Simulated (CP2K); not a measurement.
# GFN2-xTB run of BGeH4O2 (SMILES O[B](O)[GeH2])

What is the energy difference between two shapes of BGeH4O2 at GFN2-xTB? 

The calculation is run with CP2K 2026.2.

1 further run of the same task is left out (set aside as unsound or not needed).

## (1) The system as given

BGeH4O2: 8 atoms, total charge 0, spin state doublet. As SMILES, `O[B](O)[GeH2]`. The shape comes from GFN2-xTB, which is rough for such elements, and wasn't checked as a minimum. This is one conformer, not always the lowest.

Bond lengths: O1–B2 1.345 Å, B2–O3 1.345 Å, B2–Ge4 2.040 Å, O1–H5 0.961 Å, O3–H6 0.961 Å, Ge4–H7 1.536 Å, Ge4–H8 1.537 Å. Angles: O1–B2–O3 126.1°, O1–B2–Ge4 116.6°, O3–B2–Ge4 117.1°, B2–O1–H5 119.5°, B2–O3–H6 119.5°, B2–Ge4–H7 108.9°, B2–Ge4–H8 109.1°, H7–Ge4–H8 97.7°.

## (2) Energy and forces at GFN2-xTB

Input file mol.inp:

```
&GLOBAL
   PROJECT_NAME mol
   RUN_TYPE ENERGY_FORCE
   PRINT_LEVEL MEDIUM
&END GLOBAL

&FORCE_EVAL
   METHOD QS
   &DFT
      CHARGE 0
      MULTIPLICITY 2
      SPIN_POLARIZED T
      &QS
         METHOD XTB
         EPS_DEFAULT 1.0E-10
         &XTB
            GFN_TYPE TBLITE
            &TBLITE
               METHOD GFN2
            &END TBLITE
            CHECK_ATOMIC_CHARGES F
         &END XTB
      &END QS
      &POISSON
         PERIODIC NONE
         POISSON_SOLVER ANALYTIC
      &END POISSON
      &SCF
         SCF_GUESS ATOMIC
         EPS_SCF 1.0E-07
         MAX_SCF 150
         ADDED_MOS 4
         &DIAGONALIZATION
            ALGORITHM STANDARD
         &END DIAGONALIZATION
         &MIXING
            METHOD DIRECT_P_MIXING
            ALPHA 0.4
         &END MIXING
      &END SCF
      &PRINT
         &MOMENTS
            PERIODIC F
            REFERENCE COM
            MAX_MOMENT 1
         &END MOMENTS
         &MO ON
            ENERGIES T
            OCCUPATION_NUMBERS T
            NDIGITS 6
            &EACH
               QS_SCF 0
            &END EACH
            ADD_LAST NUMERIC
         &END MO
         &HIRSHFELD OFF
         &END HIRSHFELD
      &END PRINT
   &END DFT
   &SUBSYS
      &CELL
         ABC [angstrom] 20 20.6 17.5
         PERIODIC NONE
      &END CELL
      &COORD
         UNIT bohr
         O     -0.4792723     2.5677977    -1.2717857
         B      0.3204409     0.6479115     0.1893317
         O      2.5740526     0.4894013     1.3539132
         Ge    -2.2074836    -2.1834274     0.8584270
         H      0.6219845     3.9795742    -1.5741419
         H      3.7872757     1.8229432     1.1404875
         H     -3.8077981    -2.5958790    -1.5286562
         H     -0.8091807    -4.7283215     0.8324244
      &END COORD
      &TOPOLOGY
         &CENTER_COORDINATES
         &END CENTER_COORDINATES
      &END TOPOLOGY
   &END SUBSYS
   &PRINT
      &FORCES ON
      &END FORCES
   &END PRINT
&END FORCE_EVAL
```

Launch:

```sh
OMP_NUM_THREADS=1 cp2k.psmp -i mol.inp > mol.out 2>&1
```

The program printed:

```text
CP2K| version string:                                       CP2K version 2026.2
[...]
 GLOBAL| Method name                                                        CP2K
[...]
 GLOBAL| Run type                                                   ENERGY_FORCE
[...]
                             - Atoms:                                          8
[...]
                             - Spherical basis functions:                     25
[...]
 Number of electrons:                                                         12
[...]
  *** SCF run converged in    17 steps ***
[...]
  Fermi energy:                                                -0.31166798677288
[...]
 TB_DIPOLE| Moment [Debye]          1.62446219       2.30475441      -0.01680439
 TB_DIPOLE| Derivative [a.u.]       0.00000000       0.00000000       0.00000000
[...]
 ENERGY| Total FORCE_EVAL ( QS ) energy [hartree]            -13.363773169941188
 FORCES| Atomic forces [hartree/bohr]
 FORCES|   Atom     x               y               z               |f|
 FORCES|      1  1.63675620E-04 -3.98584061E-04  1.92856293E-04   4.72072571E-04
 FORCES|      2 -4.43227043E-04  1.27906252E-04  6.73762108E-04   8.16557162E-04
 FORCES|      3 -4.78951774E-04 -2.43615061E-04 -3.22948104E-04   6.26927889E-04
 FORCES|      4  8.30496886E-04 -4.52185903E-04 -1.42764874E-03   1.71241879E-03
 FORCES|      5  8.66682529E-05  1.81964482E-04 -9.43971191E-05   2.22560722E-04
 FORCES|      6  1.99050205E-04  1.96751315E-04 -4.94694613E-05   2.84216980E-04
 FORCES|      7  3.65363532E-05  1.41204863E-04  6.29282369E-04   6.45964409E-04
 FORCES|      8 -3.94248499E-04  4.46558114E-04  3.98562656E-04   7.16727437E-04
 FORCES| Sum    -9.79034562E-17  5.54569411E-17 -1.46475714E-16
 FORCES| Total atomic force                                       1.84704341E-16
[...]
```

It took 0.3 s on 1 thread of Arm Neoverse V1, shared host.

## (3) The distorted shape

Input file run.inp:

```
&GLOBAL
    PROJECT run
    RUN_TYPE ENERGY_FORCE
    PRINT_LEVEL MEDIUM
&END GLOBAL
&FORCE_EVAL
    METHOD Quickstep
    &DFT
        CHARGE 0
        MULTIPLICITY 2
        UKS T
        &QS
            METHOD XTB
            EPS_DEFAULT 1.0E-10
            &XTB
                GFN_TYPE TBLITE
                &TBLITE
                    METHOD GFN2
                &END TBLITE
                CHECK_ATOMIC_CHARGES F
            &END XTB
        &END QS
        &POISSON
            PERIODIC NONE
            POISSON_SOLVER ANALYTIC
        &END POISSON
        &SCF
            SCF_GUESS ATOMIC
            EPS_SCF 1.0E-07
            MAX_SCF 150
            ADDED_MOS 4
            &DIAGONALIZATION
                ALGORITHM STANDARD
            &END DIAGONALIZATION
            &MIXING
                METHOD DIRECT_P_MIXING
                ALPHA 0.4
            &END MIXING
        &END SCF
        ! extra output
        &PRINT
            &MOMENTS
                PERIODIC F
                REFERENCE COM
                MAX_MOMENT 1
            &END MOMENTS
            &MO ON
                ENERGIES T
                OCCUPATION_NUMBERS T
                NDIGITS 6
                &EACH
                    QS_SCF 0
                &END EACH
                ADD_LAST NUMERIC
            &END MO
            &HIRSHFELD OFF
            &END HIRSHFELD
        &END PRINT
    &END DFT
    ! atoms, cell and kinds
    &SUBSYS
        ! box in angstrom
        &CELL
            ABC [angstrom] 20.1 20.6 17.7
            PERIODIC NONE
        &END CELL
        &COORD
            UNIT bohr
            O     -0.5101977     2.6997043    -1.2536783
            B      0.1468676     0.6538396     0.3508220
            O      2.6327872     0.4759691     1.3305203
            Ge    -2.0641573    -2.0769337     0.6480438
            H      0.5092132     3.9435598    -1.8183663
            H      3.8481721     1.7280884     1.1314225
            H     -3.8156915    -2.5269909    -1.4090573
            H     -0.6504324    -4.7008827     0.6900089
        &END COORD
        &TOPOLOGY
            &CENTER_COORDINATES
            &END CENTER_COORDINATES
        &END TOPOLOGY
    &END SUBSYS
    ! extra output
    &PRINT
        &FORCES ON
        &END FORCES
    &END PRINT
&END FORCE_EVAL
```

Launch:

```sh
OMP_NUM_THREADS=1 cp2k.psmp -i run.inp -o run.out
```

The program printed:

```text
CP2K| version string:                                       CP2K version 2026.2
[...]
 GLOBAL| Method name                                                        CP2K
[...]
 GLOBAL| Run type                                                   ENERGY_FORCE
[...]
                             - Atoms:                                          8
[...]
                             - Spherical basis functions:                     25
[...]
 Number of electrons:                                                         12
[...]
  *** SCF run converged in    19 steps ***
[...]
  Fermi energy:                                                -0.30907941380955
[...]
 TB_DIPOLE| Moment [Debye]          0.88855496       1.56294871      -0.23341531
 TB_DIPOLE| Derivative [a.u.]       0.00000000       0.00000000       0.00000000
[...]
 ENERGY| Total FORCE_EVAL ( QS ) energy [hartree]            -13.341454521305019
 FORCES| Atomic forces [hartree/bohr]
 FORCES|   Atom     x               y               z               |f|
 FORCES|      1 -4.13936853E-02 -7.15775637E-02  3.90016531E-02   9.14216263E-02
 FORCES|      2  6.91380967E-02  6.62208013E-02 -2.79984083E-02   9.97455854E-02
 FORCES|      3 -5.32326962E-02 -2.40748466E-02 -2.06070597E-03   5.84599410E-02
 FORCES|      4 -1.11219493E-02 -4.53239502E-02  2.66811773E-02   5.37572641E-02
 FORCES|      5  4.12028920E-02  4.09740117E-02 -1.28007968E-02   5.95013306E-02
 FORCES|      6  1.40056271E-02  2.19807803E-02 -5.78173064E-03   2.66972040E-02
 FORCES|      7 -1.28674924E-02 -1.00176728E-03 -1.75054714E-02   2.17489638E-02
 FORCES|      8 -5.73079246E-03  1.28025345E-02  4.64282695E-04   1.40343304E-02
 FORCES| Sum     9.54097912E-17 -3.46944695E-18 -3.27971157E-17
 FORCES| Total atomic force                                       1.00949077E-16
[...]
```

It took 0.3 s on 1 thread of Arm Neoverse V1, shared host.

## (4) Summary of results

Level: GFN2-xTB.

| quantity | value |
| --- | --- |
| first shape: total energy | -13.36377 Eh |
| first shape: dipole moment (from atomic charges alone) | 2.82 D |
| first shape: HOMO energy (highest over α and β) | -8.71 eV |
| first shape: LUMO energy (lowest over α and β) | -8.25 eV |
| first shape: largest force on an atom | 0.088 eV/Å |
| distorted shape: total energy | -13.34145 Eh |
| distorted shape: dipole moment (from atomic charges alone) | 1.81 D |
| distorted shape: HOMO energy (highest over α and β) | -8.66 eV |
| distorted shape: LUMO energy (lowest over α and β) | -8.16 eV |
| distorted shape: largest force on an atom | 5.129 eV/Å |
| energy change with the atoms displaced | 0.607 eV |

**Reading.** With the atoms displaced the energy rises by 0.61 eV (58.6 kJ/mol). The first shape isn't relaxed at this level, so the change isn't measured from a minimum. The dipole (first shape) comes from point charges on the atoms alone, without atomic dipoles, so it is partial. The dipole (distorted shape) comes from point charges on the atoms alone, without atomic dipoles, so it is partial.
